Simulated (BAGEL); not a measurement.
# B3LYP/6-31G(d) (density fitting with qzvpp-jkfit, spherical functions) run of GeHF3 (SMILES [F][GeH]([F])[F])

What is the energy change on altering one bond length of GeHF3 at B3LYP/6-31G* (density fitting with qzvpp-jkfit, spherical functions)? 

The results are computed with BAGEL 1.2.2.

3 further runs of the same task are left out: 1 that didn't finish, 2 set aside as unsound or not needed.

## Step 1: The system as given

The species is GeHF3 (5 atoms), meant as a singlet with charge 0. SMILES: `[F][GeH]([F])[F]`. The shape is that of a PBE0-D4/def2-TZVP optimisation.

Bond lengths: F1–Ge2 1.707 Å, Ge2–F3 1.707 Å, Ge2–F4 1.707 Å, Ge2–H5 1.516 Å. Angles: F1–Ge2–F3 106.4°, F1–Ge2–F4 106.4°, F3–Ge2–F4 106.4°, F1–Ge2–H5 112.4°, F3–Ge2–H5 112.4°, F4–Ge2–H5 112.4°.

## Step 2: The energy at B3LYP/6-31G(d) (density fitting with qzvpp-jkfit, spherical functions)

job.json

```json
{ "bagel": [

{
  "title": "molecule",
  "basis": "6-31gs.json",
  "df_basis": "qzvpp-jkfit",
  "angstrom": true,
  "geometry": [
    { "atom": "F", "xyz": [   -0.249800,   -0.734100,    1.483000 ] },
    { "atom": "Ge", "xyz": [    0.095600,   -0.008700,   -0.023300 ] },
    { "atom": "F", "xyz": [   -0.673100,    1.515700,   -0.011300 ] },
    { "atom": "F", "xyz": [   -0.708100,   -0.944000,   -1.204000 ] },
    { "atom": "H", "xyz": [    1.585200,    0.097300,   -0.285700 ] }
  ]
},
{
  "title": "ks",
  "xc_func": "b3lyp"
},
{
  "title": "print",
  "file": "orbitals.molden",
  "orbitals": true
}

]}
```

The basis set 6-31G* is read from a file made from the Basis Set Exchange's data (not shown).

On the command line:

```
$ BAGEL_NUM_THREADS=1 BAGEL job.json > job.out
```

Standard output:

```text
* using 1 threads per process

  ===============================================================
  ===============================================================

  *** Geometry ***

  { "atom" : "F", "xyz" : [     -0.472054,     -1.387248,      2.802464 ] },
  { "atom" : "Ge", "xyz" : [      0.180658,     -0.016441,     -0.044031 ] },
  { "atom" : "F", "xyz" : [     -1.271975,      2.864258,     -0.021354 ] },
  { "atom" : "F", "xyz" : [     -1.338115,     -1.783901,     -2.275230 ] },
  { "atom" : "H", "xyz" : [      2.995594,      0.183870,     -0.539895 ] },

  Number of auxiliary basis functions:      515

  Since a DF basis is specified, we compute 2- and 3-index integrals:
    o Being stored without compression. Storage requirement is 0.024 GB

  Number of basis functions:       76
  Number of electrons      :       60

    * METHOD: MOLECULE                             0.37

  *** Kohn-Sham DFT ***

    * Removing 7741 points whose weight is below 1.00e-10
    * Grid points: 66789

  === Nuclear Repulsion ===
   331.3393716094

       - DIIS with orbital gradients will be used.

  === KS iteration (b3lyp / 6-31gs.json) ===
      0      -2279.47708185          0.13984882           0.37
      1      -2101.46702300          0.25186319           0.39
      2      -2247.64503011          0.14201052           0.40
      3      -2347.51022060          0.21677019           0.42
      4      -2347.48090490          0.24155249           0.41
      5      -2347.37927983          0.24301259           0.41
      6      -2347.32503318          0.24389408           0.41
      7      -2273.28307587          0.33000156           0.40
      8      -2290.95688965          0.25490429           0.35
      9      -2375.06470751          0.06828314           0.33
     10      -2375.97491037          0.05984959           0.44
     11      -2376.97143678          0.00320245           0.47
     12      -2376.97486138          0.00226011           0.45
     13      -2376.97677828          0.00083122           0.44
     14      -2376.97706022          0.00027252           0.46
     15      -2376.97708363          0.00004416           0.36
     16      -2376.97708435          0.00000387           0.24
     17      -2376.97708436          0.00000116           0.41
     18      -2376.97708436          0.00000056           0.39
     19      -2376.97708436          0.00000026           0.44
     20      -2376.97708436          0.00000006           0.43
     21      -2376.97708436          0.00000003           0.44
     22      -2376.97708436          0.00000001           0.44
    * SCF iteration converged.

    * Permanent dipole moment:
           (   -0.907410,    -0.064402,     0.159614) a.u.

    * METHOD: KS                                   9.61

    * METHOD: PRINT                                0.01

  ===============================================================
```

Wall time 10 s (1 thread of Intel Xeon 6975P-C (Granite Rapids), shared host); peak memory 0.31 GiB.

## Step 3: The distorted shape

calc.json

```json
{ "bagel" : [

{
  "title" : "molecule",
  "basis" : "6-31gs.json",
  "df_basis" : "qzvpp-jkfit",
  "angstrom" : true,
  "geometry" : [
    { "atom" : "F", "xyz" : [      -0.422508,      -1.096816,       2.236183 ] },
    { "atom" : "Ge", "xyz" : [       0.095600,      -0.008700,      -0.023300 ] },
    { "atom" : "F", "xyz" : [      -0.673100,       1.515700,      -0.011300 ] },
    { "atom" : "F", "xyz" : [      -0.708100,      -0.944000,      -1.204000 ] },
    { "atom" : "H", "xyz" : [       1.585200,       0.097300,      -0.285700 ] }
  ]
},

{
  "title" : "ks",
  "xc_func" : "b3lyp"
},

{
  "title" : "print",
  "file" : "orbitals.molden",
  "orbitals" : true
}

]}
```

The basis set 6-31G* is read from a file made from the Basis Set Exchange's data (not shown).

On the command line:

```
$ BAGEL_NUM_THREADS=1 BAGEL calc.json > calc.out
```

Standard output:

```text
* using 1 threads per process

  ===============================================================
  ===============================================================

  *** Geometry ***

  { "atom" : "F", "xyz" : [     -0.798424,     -2.072682,      4.225773 ] },
  { "atom" : "Ge", "xyz" : [      0.180658,     -0.016441,     -0.044031 ] },
  { "atom" : "F", "xyz" : [     -1.271975,      2.864258,     -0.021354 ] },
  { "atom" : "F", "xyz" : [     -1.338115,     -1.783901,     -2.275230 ] },
  { "atom" : "H", "xyz" : [      2.995594,      0.183870,     -0.539895 ] },

  Number of auxiliary basis functions:      515

  Since a DF basis is specified, we compute 2- and 3-index integrals:
    o Being stored without compression. Storage requirement is 0.024 GB

  Number of basis functions:       76
  Number of electrons      :       60

    * METHOD: MOLECULE                             0.32

  *** Kohn-Sham DFT ***

    * Removing 6950 points whose weight is below 1.00e-10
    * Grid points: 67580

  === Nuclear Repulsion ===
   294.6422544560

       - DIIS with orbital gradients will be used.

  === KS iteration (b3lyp / 6-31gs.json) ===
      0      -2270.47884019          0.12890105           0.50
      1      -2028.83951567          0.22019703           0.45
      2      -2253.01654277          0.16338677           0.44
      3      -2340.40148354          0.15674754           0.32
      4      -2372.54338531          0.09458604           0.33
      5      -2365.49364190          0.08551097           0.35
      6      -2374.20850491          0.07615417           0.43
      7      -2372.47232452          0.12793004           0.31
      8      -2361.20324642          0.13440373           0.31
      9      -2376.65279607          0.01599625           0.29
     10      -2376.84229517          0.00474948           0.28
     11      -2376.82308565          0.00770553           0.29
     12      -2376.85435407          0.00150269           0.28
     13      -2376.85538277          0.00067044           0.30
     14      -2376.85561979          0.00014055           0.29
     15      -2376.85562760          0.00004642           0.30
     16      -2376.85562844          0.00001549           0.29
     17      -2376.85562855          0.00000323           0.31
     18      -2376.85562855          0.00000047           0.29
     19      -2376.85562855          0.00000060           0.29
     20      -2376.85562855          0.00000008           0.28
     21      -2376.85562855          0.00000002           0.25
     22      -2376.85562855          0.00000000           0.23
    * SCF iteration converged.

    * Permanent dipole moment:
           (   -1.127502,    -0.542905,     1.152992) a.u.

    * METHOD: KS                                   7.66

    * METHOD: PRINT                                0.01

  ===============================================================
```

Run time: 8.4 s. Hardware: 1 thread of Intel Xeon 6975P-C (Granite Rapids), shared host; peak memory 0.31 GiB.

## Step 4: Results

At B3LYP/6-31G* (density fitting with qzvpp-jkfit, spherical functions):

| quantity | value |
| --- | --- |
| first shape: total energy | -2376.97708 Eh |
| first shape: dipole moment | 2.35 D |
| first shape: HOMO energy | -10.75 eV |
| first shape: LUMO energy | -0.57 eV |
| first shape: HOMO–LUMO gap | 10.18 eV |
| distorted shape: total energy | -2376.85563 Eh |
| distorted shape: dipole moment | 4.32 D |
| distorted shape: HOMO energy | -8.27 eV |
| distorted shape: LUMO energy | -4.09 eV |
| distorted shape: HOMO–LUMO gap | 4.18 eV |
| energy change with the F1–Ge2 bond stretched from 1.707 to 2.561 Å | 3.305 eV |

What this shows: With the F1–Ge2 bond stretched from 1.707 to 2.561 Å the energy rises by 3.30 eV (319 kJ/mol). The first shape isn't relaxed at this level, so the change isn't measured from a minimum.
